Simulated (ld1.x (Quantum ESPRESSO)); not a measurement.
# Pseudopotential generation for O: PAW, LDA (PW92), part 2 of 2

Aim: build the potential from the settings below, then test how well it stands in for the atom: other configurations, scattering, ghost states and the plane-wave cutoff that it needs.

ld1.x (Quantum ESPRESSO) 7.5; LDA (PW92), scalar-relativistic. Step numbers count through all parts.

## 3. Testing the new file in other configurations

The input, O.test.in:

```
 &input
   title='O', zed=8., rel=1, dft='PW', iswitch=2,
   config='[He] 2s2 2p4 3d-2'
 /
 &test
   file_pseudo='O.UPF', nconf=10,
   configts(1)='2s2 2p4',
   configts(2)='2s2 2p3',
   configts(3)='2s2 2p2',
   configts(4)='2s2 2p1',
   configts(5)='2s2 2p4.3',
   configts(6)='2s2 2p3.5',
   configts(7)='2s0 2p6',
   configts(8)='2s1 2p5',
   configts(9)='2s2 2p4', lsdts(9)=1,
   configts(10)='2s2 2p3', lsdts(10)=1
 /
```

On the command line:

```
ld1.x < O.test.in > O.test.out
```

O.test.out, the pseudopotential blocks:

```text
     ---------------------- Testing the pseudopotential ----------------------

     O
     scalar relativistic calculation

     atomic number is  8.00   valence charge is  6.00
     dft =SLA  PW   NOGX NOGC   lsd =0 sic =0 latt =0  beta=0.20 tr2=1.0E-14
     mesh =1095 r(mesh) =  99.04343 xmin = -7.00 dx = 0.01250

     n l     nl             e AE (Ry)        e PS (Ry)    De AE-PS (Ry)
     1 0     2S   1( 2.00)       -1.74585       -1.74586        0.00002
     2 1     2P   1( 4.00)       -0.67601       -0.67602        0.00001

     eps = 7.7E-17  iter =  4

     Etot =    -149.052510 Ry,     -74.526255 Ha,   -2027.962713 eV
     Etotps =   -40.166062 Ry,     -20.083031 Ha,    -546.487117 eV

     Ekin =      33.246143 Ry,      16.623072 Ha,     452.336821 eV
     Encl =     -85.177646 Ry,     -42.588823 Ha,   -1158.900914 eV
     Ehrt =      27.310030 Ry,      13.655015 Ha,     371.571893 eV
     Ecxc =     -15.544590 Ry,      -7.772295 Ha,    -211.494916 eV
     (Ecc =      -0.007611 Ry,      -0.003806 Ha,      -0.103557 eV)

     ---------------------- End of pseudopotential test ----------------------

     ---------------------- Testing the pseudopotential ----------------------

     O
     scalar relativistic calculation

     atomic number is  8.00   valence charge is  6.00
     dft =SLA  PW   NOGX NOGC   lsd =0 sic =0 latt =0  beta=0.20 tr2=1.0E-14
     mesh =1095 r(mesh) =  99.04343 xmin = -7.00 dx = 0.01250

     n l     nl             e AE (Ry)        e PS (Ry)    De AE-PS (Ry)
     1 0     2S   1( 2.00)       -2.89585       -2.89585       -0.00001
     2 1     2P   1( 3.00)       -1.80734       -1.80731       -0.00003

     eps = 2.1E-16  iter =  9

     Etot =    -147.833561 Ry,     -73.916780 Ha,   -2011.378058 eV
     Etotps =   -38.947059 Ry,     -19.473530 Ha,    -529.901734 eV
     dEtot_ae =       1.218950 Ry
     dEtot_ps =       1.219003 Ry,   Delta E=      -0.000053 Ry

     Ekin =      32.080016 Ry,      16.040008 Ha,     436.470853 eV
     Encl =     -77.182406 Ry,     -38.591203 Ha,   -1050.120130 eV
     Ehrt =      20.803052 Ry,      10.401526 Ha,     283.039939 eV
     Ecxc =     -14.647721 Ry,      -7.323860 Ha,    -199.292396 eV
     (Ecc =      -0.007611 Ry,      -0.003806 Ha,      -0.103557 eV)

     ---------------------- End of pseudopotential test ----------------------

     ---------------------- Testing the pseudopotential ----------------------

     O
     scalar relativistic calculation

     atomic number is  8.00   valence charge is  6.00
     dft =SLA  PW   NOGX NOGC   lsd =0 sic =0 latt =0  beta=0.20 tr2=1.0E-14
     mesh =1095 r(mesh) =  99.04343 xmin = -7.00 dx = 0.01250

     n l     nl             e AE (Ry)        e PS (Ry)    De AE-PS (Ry)
     1 0     2S   1( 2.00)       -4.26460       -4.26461        0.00001
     2 1     2P   1( 2.00)       -3.18663       -3.18650       -0.00013

     eps = 2.5E-17  iter =  6

     Etot =    -145.355710 Ry,     -72.677855 Ha,   -1977.665183 eV
     Etotps =   -36.469189 Ry,     -18.234595 Ha,    -496.188600 eV
     dEtot_ae =       3.696800 Ry
     dEtot_ps =       3.696873 Ry,   Delta E=      -0.000073 Ry

     Ekin =      29.621104 Ry,      14.810552 Ha,     403.015652 eV
     Encl =     -66.864417 Ry,     -33.432209 Ha,    -909.736744 eV
     Ehrt =      14.315305 Ry,       7.157652 Ha,     194.769644 eV
     Ecxc =     -13.541181 Ry,      -6.770590 Ha,    -184.237152 eV
     (Ecc =      -0.007611 Ry,      -0.003806 Ha,      -0.103557 eV)

     ---------------------- End of pseudopotential test ----------------------

     ---------------------- Testing the pseudopotential ----------------------

     O
     scalar relativistic calculation

     atomic number is  8.00   valence charge is  6.00
     dft =SLA  PW   NOGX NOGC   lsd =0 sic =0 latt =0  beta=0.20 tr2=1.0E-14
     mesh =1095 r(mesh) =  99.04343 xmin = -7.00 dx = 0.01250

     n l     nl             e AE (Ry)        e PS (Ry)    De AE-PS (Ry)
     1 0     2S   1( 2.00)       -5.81439       -5.81461        0.00023
     2 1     2P   1( 1.00)       -4.78075       -4.78052       -0.00023

     eps = 7.8E-15  iter =  6

     Etot =    -141.388937 Ry,     -70.694469 Ha,   -1923.694490 eV
     Etotps =   -32.502477 Ry,     -16.251238 Ha,    -442.218721 eV
     dEtot_ae =       7.663573 Ry
     dEtot_ps =       7.663586 Ry,   Delta E=      -0.000013 Ry

     Ekin =      25.622582 Ry,      12.811291 Ha,     348.612982 eV
     Encl =     -54.334126 Ry,     -27.167063 Ha,    -739.253443 eV
     Ehrt =       8.496203 Ry,       4.248102 Ha,     115.596731 eV
     Ecxc =     -12.287135 Ry,      -6.143568 Ha,    -167.174991 eV
     (Ecc =      -0.007611 Ry,      -0.003806 Ha,      -0.103557 eV)

     ---------------------- End of pseudopotential test ----------------------

     ---------------------- Testing the pseudopotential ----------------------

     O
     scalar relativistic calculation

     atomic number is  8.00   valence charge is  6.00
     dft =SLA  PW   NOGX NOGC   lsd =0 sic =0 latt =0  beta=0.20 tr2=1.0E-14
     mesh =1095 r(mesh) =  99.04343 xmin = -7.00 dx = 0.01250

     n l     nl             e AE (Ry)        e PS (Ry)    De AE-PS (Ry)
     1 0     2S   1( 2.00)       -1.45412       -1.45414        0.00002
     2 1     2P   1( 4.30)       -0.39409       -0.39410        0.00001

     eps = 9.2E-15  iter = 11

     Etot =    -149.212254 Ry,     -74.606127 Ha,   -2030.136134 eV
     Etotps =   -40.325820 Ry,     -20.162910 Ha,    -548.660734 eV
     dEtot_ae =      -0.159743 Ry
     dEtot_ps =      -0.159758 Ry,   Delta E=       0.000014 Ry

     Ekin =      33.387078 Ry,      16.693539 Ha,     454.254331 eV
     Encl =     -87.081770 Ry,     -43.540885 Ha,   -1184.807840 eV
     Ehrt =      29.128692 Ry,      14.564346 Ha,     396.316041 eV
     Ecxc =     -15.759819 Ry,      -7.879910 Ha,    -214.423266 eV
     (Ecc =      -0.007611 Ry,      -0.003806 Ha,      -0.103557 eV)

     ---------------------- End of pseudopotential test ----------------------

     ---------------------- Testing the pseudopotential ----------------------

     O
     scalar relativistic calculation

     atomic number is  8.00   valence charge is  6.00
     dft =SLA  PW   NOGX NOGC   lsd =0 sic =0 latt =0  beta=0.20 tr2=1.0E-14
     mesh =1095 r(mesh) =  99.04343 xmin = -7.00 dx = 0.01250

     n l     nl             e AE (Ry)        e PS (Ry)    De AE-PS (Ry)
     1 0     2S   1( 2.00)       -2.29006       -2.29006        0.00001
     2 1     2P   1( 3.50)       -1.20771       -1.20771       -0.00000

     eps = 1.8E-15  iter =  9

     Etot =    -148.584619 Ry,     -74.292310 Ha,   -2021.596731 eV
     Etotps =   -39.698144 Ry,     -19.849072 Ha,    -540.120763 eV
     dEtot_ae =       0.467891 Ry
     dEtot_ps =       0.467918 Ry,   Delta E=      -0.000027 Ry

     Ekin =      32.807558 Ry,      16.403779 Ha,     446.369565 eV
     Encl =     -81.482712 Ry,     -40.741356 Ha,   -1108.628777 eV
     Ehrt =      24.103998 Ry,      12.051999 Ha,     327.951593 eV
     Ecxc =     -15.126987 Ry,      -7.563494 Ha,    -205.813144 eV
     (Ecc =      -0.007611 Ry,      -0.003806 Ha,      -0.103557 eV)

     ---------------------- End of pseudopotential test ----------------------

     ---------------------- Testing the pseudopotential ----------------------

     O
     scalar relativistic calculation

     atomic number is  8.00   valence charge is  6.00
     dft =SLA  PW   NOGX NOGC   lsd =0 sic =0 latt =0  beta=0.20 tr2=1.0E-14
     mesh =1095 r(mesh) =  99.04343 xmin = -7.00 dx = 0.01250

     n l     nl             e AE (Ry)        e PS (Ry)    De AE-PS (Ry)
     1 0     2S   1( 0.00)       -1.81156       -1.81172        0.00017
     2 1     2P   1( 6.00)       -0.73300       -0.73302        0.00002

     eps = 3.0E-17  iter = 10

     Etot =    -146.904108 Ry,     -73.452054 Ha,   -1998.732216 eV
     Etotps =   -38.017499 Ry,     -19.008749 Ha,    -517.254420 eV
     dEtot_ae =       2.148402 Ry
     dEtot_ps =       2.148564 Ry,   Delta E=      -0.000162 Ry

     Ekin =      30.850931 Ry,      15.425466 Ha,     419.748301 eV
     Encl =     -80.467669 Ry,     -40.233834 Ha,   -1094.818410 eV
     Ehrt =      26.924264 Ry,      13.462132 Ha,     366.323274 eV
     Ecxc =     -15.325025 Ry,      -7.662512 Ha,    -208.507585 eV
     (Ecc =      -0.007611 Ry,      -0.003806 Ha,      -0.103557 eV)

     ---------------------- End of pseudopotential test ----------------------

     ---------------------- Testing the pseudopotential ----------------------

     O
     scalar relativistic calculation

     atomic number is  8.00   valence charge is  6.00
     dft =SLA  PW   NOGX NOGC   lsd =0 sic =0 latt =0  beta=0.20 tr2=1.0E-14
     mesh =1095 r(mesh) =  99.04343 xmin = -7.00 dx = 0.01250

     n l     nl             e AE (Ry)        e PS (Ry)    De AE-PS (Ry)
     1 0     2S   1( 1.00)       -1.77955       -1.77964        0.00009
     2 1     2P   1( 5.00)       -0.70534       -0.70535        0.00001

     eps = 5.6E-16  iter = 10

     Etot =    -147.980489 Ry,     -73.990245 Ha,   -2013.377122 eV
     Etotps =   -39.093995 Ry,     -19.546998 Ha,    -531.900903 eV
     dEtot_ae =       1.072021 Ry
     dEtot_ps =       1.072067 Ry,   Delta E=      -0.000046 Ry

     Ekin =      32.053655 Ry,      16.026827 Ha,     436.112193 eV
     Encl =     -82.824372 Ry,     -41.412186 Ha,   -1126.882994 eV
     Ehrt =      27.107731 Ry,      13.553866 Ha,     368.819471 eV
     Ecxc =     -15.431009 Ry,      -7.715505 Ha,    -209.949574 eV
     (Ecc =      -0.007611 Ry,      -0.003806 Ha,      -0.103557 eV)

     ---------------------- End of pseudopotential test ----------------------

     ---------------------- Testing the pseudopotential ----------------------

     O
     scalar relativistic calculation

     atomic number is  8.00   valence charge is  6.00
     dft =SLA  PW   NOGX NOGC   lsd =1 sic =0 latt =0  beta=0.20 tr2=1.0E-14
     mesh =1095 r(mesh) =  99.04343 xmin = -7.00 dx = 0.01250

     n l     nl             e AE (Ry)        e PS (Ry)    De AE-PS (Ry)
     1 0     2S   1( 1.00)       -1.83396       -1.83400        0.00004
     2 1     2P   1( 3.00)       -0.76115       -0.76107       -0.00008
     1 0     2S   2( 1.00)       -1.60666       -1.60677        0.00011
     2 1     2P   2( 1.00)       -0.54438       -0.54453        0.00016

     eps = 7.9E-15  iter =  9

     Etot =    -149.160770 Ry,     -74.580385 Ha,   -2029.435664 eV
     Etotps =   -40.274207 Ry,     -20.137104 Ha,    -547.958501 eV
     dEtot_ae =      -0.108260 Ry
     dEtot_ps =      -0.108145 Ry,   Delta E=      -0.000115 Ry

     Ekin =      33.364229 Ry,      16.682115 Ha,     453.943468 eV
     Encl =     -85.357835 Ry,     -42.678918 Ha,   -1161.352512 eV
     Ehrt =      27.399861 Ry,      13.699931 Ha,     372.794105 eV
     Ecxc =     -15.680463 Ry,      -7.840231 Ha,    -213.343562 eV
     (Ecc =      -0.007611 Ry,      -0.003806 Ha,      -0.103557 eV)

     ---------------------- End of pseudopotential test ----------------------

     ---------------------- Testing the pseudopotential ----------------------

     O
     scalar relativistic calculation

     atomic number is  8.00   valence charge is  6.00
     dft =SLA  PW   NOGX NOGC   lsd =1 sic =0 latt =0  beta=0.20 tr2=1.0E-14
     mesh =1095 r(mesh) =  99.04343 xmin = -7.00 dx = 0.01250

     n l     nl             e AE (Ry)        e PS (Ry)    De AE-PS (Ry)
     1 0     2S   1( 1.00)       -3.02861       -3.02873        0.00012
     2 1     2P   1( 3.00)       -1.94261       -1.94247       -0.00014
     1 0     2S   2( 1.00)       -2.61864       -2.61888        0.00023
     2 1     2P   2( 0.00)       -1.52891       -1.52921        0.00030

     eps = 5.9E-15  iter =  7

     Etot =    -148.139850 Ry,     -74.069925 Ha,   -2015.545345 eV
     Etotps =   -39.253007 Ry,     -19.626504 Ha,    -534.064373 eV
     dEtot_ae =       0.912660 Ry
     dEtot_ps =       0.913055 Ry,   Delta E=      -0.000395 Ry

     Ekin =      32.408370 Ry,      16.204185 Ha,     440.938335 eV
     Encl =     -77.644465 Ry,     -38.822232 Ha,   -1056.406760 eV
     Ehrt =      20.996425 Ry,      10.498212 Ha,     285.670912 eV
     Ecxc =     -15.013337 Ry,      -7.506669 Ha,    -204.266860 eV
     (Ecc =      -0.007611 Ry,      -0.003806 Ha,      -0.103557 eV)

     ---------------------- End of pseudopotential test ----------------------
```

Energies count from the reference configuration 2s2 2p4; the error is all-electron less pseudo. Spin-polarised rows fill open shells by Hund's rule and count from the unpolarised reference.

```csv
valence configuration,charge,ΔE all-electron (eV),error AE − PS (meV)
2s2 2p3,+1,16.585,-0.7
2s2 2p2,+2,50.298,-1.0
2s2 2p1,+3,104.268,-0.2
2s2 2p4.3,-0.3,-2.173,+0.2
2s2 2p3.5,+0.5,6.366,-0.4
2s0 2p6,0,29.230,-2.2
2s1 2p5,0,14.586,-0.6
2s2 2p4 (spin-polarised),0,-1.473,-1.6
2s2 2p3 (spin-polarised),+1,12.417,-5.4
```

## 4. Logarithmic derivatives

Taken from the files of the generation run. The phase is arctan(r·u′/u) with u = r·R, unwrapped, with energies in Ry. A pole is an energy at which the radial function vanishes at the test radius. The pseudo phase is shifted by a multiple of π to meet the all-electron one at the reference energy. Levels narrower than the energy grid can be missing from the poles. The last column is the largest difference on the grid between −1 and +1 Ry.

| channel | radius (bohr) | reference (Ry) | poles AE | poles PS | window around the reference with phases within 0.05 rad (Ry) | largest difference near zero (rad) |
| --- | --- | --- | --- | --- | --- | --- |
| s | 1.30 | -1.75 | 1.65 | 1.64 | the whole range | 0.000 |
| p | 1.30 | -0.68 | 1.98 | 1.98 | the whole range | 0.000 |
| d | 1.30 | 0.25 | none | none | the whole range | 0.000 |

Phases (rad) along the scan:

```
E (Ry)    s AE    s PS   d AE   d PS
 -4.00   0.831   0.831  1.271  1.271
 -3.52   0.660   0.660  1.260  1.260
 -3.04   0.388   0.388  1.248  1.249
 -2.56  -0.022  -0.022  1.236  1.236
 -2.08  -0.495  -0.495  1.221  1.221
 -1.60  -0.869  -0.869  1.204  1.204
 -1.12  -1.111  -1.111  1.186  1.186
 -0.64  -1.264  -1.264  1.164  1.164
 -0.16  -1.368  -1.368  1.140  1.140
  0.32  -1.442  -1.442  1.111  1.111
  0.80  -1.498  -1.498  1.076  1.076
  1.28  -1.542  -1.542  1.035  1.035
  1.76  -1.579  -1.579  0.984  0.984
  2.24  -1.610  -1.611  0.920  0.921
  2.72  -1.638  -1.639  0.839  0.841
  3.20  -1.664  -1.665  0.733  0.738
  3.68  -1.688  -1.689  0.592  0.602
  4.16  -1.711  -1.712  0.405  0.424
  4.64  -1.734  -1.736  0.165  0.196
```

## 5. Cutoff and ghost test in a Bessel basis

A separate test, outside the generator: the pseudo-atom's Hamiltonian at the reference potential is diagonalised in spherical Bessel functions j_l(qr) that vanish at 20 bohr, with q² up to the cutoff.

All-electron valence levels (Ry): 2s -1.7458, 2p -0.6760. The lowest levels of each channel (Ry) by cutoff; the last column sums, over occupied levels, occupation times the distance from the level at 400 Ry. A positive value at high cutoff is not a bound level.

```
cutoff (Ry)     s #1     p #1    d #1    f #1  Σ f·Δε (mRy)
          8  -1.6349  -0.1054  0.0797  0.1208        2504.7
         12  -1.7117  -0.2309  0.0797  0.1208        1849.1
         18  -1.7388  -0.4137  0.0797  0.1208        1063.6
         25  -1.7436  -0.5610  0.0797  0.1208         464.5
         35  -1.7452  -0.6492  0.0797  0.1208         108.5
         45  -1.7456  -0.6712  0.0797  0.1208          19.8
         50  -1.7457  -0.6740  0.0797  0.1208           8.5
         55  -1.7458  -0.6752  0.0797  0.1208           3.6
         70  -1.7458  -0.6757  0.0797  0.1208           1.2
         90  -1.7458  -0.6759  0.0797  0.1208           0.7
        110  -1.7458  -0.6760  0.0797  0.1208           0.2
        400  -1.7459  -0.6760  0.0797  0.1208           0.0
```

The sum stays within 10 mRy from 50 Ry and within 1 mRy from 90 Ry. The sum leaves out empty levels, which can need more. Ghost test: no level below the all-electron spectrum of its channel (s, p, d, f tested).

## 6. Results

This closing draws on all 2 parts.

| quantity | value |
| --- | --- |
| cutoffs for 10 and 1 mRy, occupied levels | 50 Ry and 90 Ry |
| bound ghosts | none found |
| largest test error (AE − PS), unpolarised tests | -2.2 meV, for 2s0 2p6 |
| largest phase difference near zero energy, channels read | 0.000 rad |
| lowest eigenvalue of the overlap (Bessel basis) | 0.008 (d) |
| density cutoff estimated by the generator | 354 Ry |

**Reading.** The overlap operator is nearly singular (0.008). The worst unpolarised test, 2s0 2p6, is off by 2.2 meV on 29.2 eV; by total energies transferability rates as very good. It counts as of middling hardness, with 50 Ry needed at the looser tolerance. The slowest occupied level is 2p: taken alone it needs 55 Ry to come within 1 mRy, against 35 Ry for 2s. The Bessel-basis test finds no level below the valence levels. Near zero energy the phases of the channels with partial waves agree within 0.001 rad.

Cost: the run behind this took 1.4 s on one thread of Arm Neoverse V1. The machine was shared, so the time is rough.
